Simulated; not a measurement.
# Nb2IN: what a guessed cell relaxes into, part 3 of 4

Where does this trial cell of Nb2IN go when cell and atoms are let free, and does the end survive a random kick?

DFT PBE, scalar-relativistic, plane waves, PAW. The steps go on from the part before.

### Step 7. Changed: pseudopotentials.kind paw, pseudopotentials.source jth

input.yaml reads:

```yaml
crystal:
  lattice:
    - [3.5508213055, 0.0, 0.0]
    - [-1.7754106528, 3.0751014549, 0.0]
    - [0.0, 0.0, 7.1082036514]
  atoms:
    - { symbol: Nb, position: [0.0, 0.0, 0.4529713999] }
    - { symbol: Nb, position: [0.3333333333, 0.6666666667, 0.7346290427] }
    - { symbol: I, position: [0.0, 0.0, 0.0147557452] }
    - { symbol: "N", position: [0.3333333333, 0.6666666667, 0.4349789622] }
basis:
  ecutwfc: 420
kpoints:
  mp_grid: { grid: [12, 12, 6] }
hamiltonian:
  xc: pbe
  pseudopotentials: { kind: paw, source: jth }
scf:
  occupations: { method: gaussian, width: 0.02 }
output:
  forces: true
  eigenvalues: true
  stress: true
```

Started as:

```
dft run input.yaml --threads 1 --pin off --max-ram 2560MiB --backend cpu --events-out ev --progress --plain --runs-dir out
```

Output (excerpt; [...] marks lines left out):

```text
Warning: basis.ecutwfc = 420 eV is below the records' recommended 1320 eV, and the density's cutoff is lower with it unless basis.ecutrho_ratio is high enough to keep the records' density cutoff: compare with a run at a higher cutoff
Warning: <dir> the checks of this Nb dataset prove no rule for summing its radial tables, as where they were carried onto another mesh than they were made on, and Gregory's rule is taken, under which a leading mesh point left out moves its sums only by what lay on the interval it spanned. [...]
Warning: <dir> the checks of this I dataset prove no rule for summing its radial tables, as where they were carried onto another mesh than they were made on, and Gregory's rule is taken, under which a leading mesh point left out moves its sums only by what lay on the interval it spanned. [...]
Warning: <dir> the checks of this N dataset prove no rule for summing its radial tables, as where they were carried onto another mesh than they were made on, and Gregory's rule is taken, under which a leading mesh point left out moves its sums only by what lay on the interval it spanned. [...]
Warning: RAYON_NUM_THREADS=1 ignored (pool sized by the plan → 1); use --threads N
[...]
k-points: 100 of 864 (time reversal used)
[...]
SCF iter   1: F=—  HF=-14641.785801 eV  |F-HF|=—  |Δ(HF+E_count)|=         —  Δρ=9.24e-2  dr2=3.42e1  ethr=3.10e-3  ⟨swp⟩=7.1  Hψ=13377  notcnv=0
[...]
SCF iter  10: F=-14636.467654 eV  HF=-14636.467654 eV  |F-HF|=4.79e-9  |Δ(HF+E_count)|=   7.82e-8  Δρ=5.03e-6  dr2=2.07e-8  ethr=2.63e-10  ⟨swp⟩=8.9  Hψ=14368  notcnv=0
[...]
SCF converged after 10 iterations
Free energy (F): -14636.467654 eV
[...]
E sigma→0 (E₀):  -14636.467654 eV
Fermi energy:    12.672421 eV
[...]
--- Forces (eV/Å), atoms counted from 1 ---
  atom   1  Nb     0.00000000    -0.00000000     0.01040798
  atom   2  Nb    -0.00000000     0.00000000    -0.10354637
  atom   3  I     -0.00000000    -0.00000000     0.08474543
  atom   4  N     -0.00000000     0.00000000     0.00733610
[...]
--- Stress (GPa, compression-positive) ---
        0.217694       0.000000      -0.000000
        0.000000       0.217694       0.000000
        0.000000       0.000000       0.366652
  P = ⅓ Tr σ = 0.2673 GPa (2.673 kbar)
--- Band table (eV; the first three rows and the last of 100) ---
[... band rows left out ...]
[...]
```

It took 31 s on 1 thread of Intel Xeon at 2.50GHz (Skylake/Cascade Lake), shared host; peak memory 0.44 GiB.

| run | ending | energy change | pressure (GPa) | gap (eV) | force (eV/Å) | cycles | time |
| --- | --- | --- | --- | --- | --- | --- | --- |
| step 6 | converged | - | 0.0 | 0.48 | 0.01 | - | 81 s |
| variant | converged | not comparable | 0.3 | 0.49 | 0.10 | 10 | 31 s |

After a change of potentials the difference of the totals has no physical meaning; the largest force goes from 0.01 to 0.10 eV/Å. The cutoff is far under what these potentials recommend, so these values carry a basis error that can be large.

### Step 8. Reference for the kick test

input.yaml reads:

```yaml
crystal:
  lattice:
    - [1.7754106528, -3.0751014549, 0.0]
    - [-5.3262319583, -3.0751014549, 0.0]
    - [0.0, 0.0, -7.1082036514]
  atoms:
    - { symbol: Nb, position: [0.0, 1.0, 0.5470286001] }
    - { symbol: Nb, position: [0.5, 0.5, 0.5470286001] }
    - { symbol: Nb, position: [0.5, 0.8333333333, 0.2653709573] }
    - { symbol: Nb, position: [0.0, 0.3333333333, 0.2653709573] }
    - { symbol: I, position: [0.0, 1.0, 0.9852442548] }
    - { symbol: I, position: [0.5, 0.5, 0.9852442548] }
    - { symbol: "N", position: [0.5, 0.8333333333, 0.5650210378] }
    - { symbol: "N", position: [0.0, 0.3333333333, 0.5650210378] }
basis:
  ecutwfc: 420
kpoints:
  mp_grid: { grid: [4, 2, 2] }
hamiltonian:
  xc: pbe
scf:
  occupations: { method: gaussian, width: 0.1 }
  lower_state_search: "off"
output:
  forces: true
  stress: true
  eigenvalues: true
```

Started as:

```
dft run input.yaml --threads 1 --pin off --max-ram 2560MiB --backend cpu --events-out ev --progress --plain --runs-dir out
```

Output (excerpt; [...] marks lines left out):

```text
Warning: RAYON_NUM_THREADS=1 ignored (pool sized by the plan → 1); use --threads N
[...]
[... 5 set-up lines as earlier in the session ...]
[...]
Crystal: 8 atoms, lattice volume = 155.231 Å³
[...]
  atom   5  I      0.00877982     0.00506903    -0.01255894
  atom   6  I      0.00877982     0.00506903    -0.01255894
  atom   7  N      0.07343213     0.04239606    -0.07770005
  atom   8  N      0.07343213     0.04239606    -0.07770005
[...]
--- Stress (GPa, compression-positive) ---
       -0.064617      -0.565202      -0.102254
       -0.565202       0.588022      -0.059036
       -0.102253      -0.059036       0.247838
  P = ⅓ Tr σ = 0.2571 GPa (2.571 kbar)
--- Band table (eV; the first three rows and the last of 12) ---
[...]
```

It took 13 s on 1 thread of Intel Xeon at 2.50GHz (Skylake/Cascade Lake), shared host; peak memory 0.41 GiB.

The cell holds 8 atoms, 2 times the relaxed one.

(Part 3 of 4 ends here.)
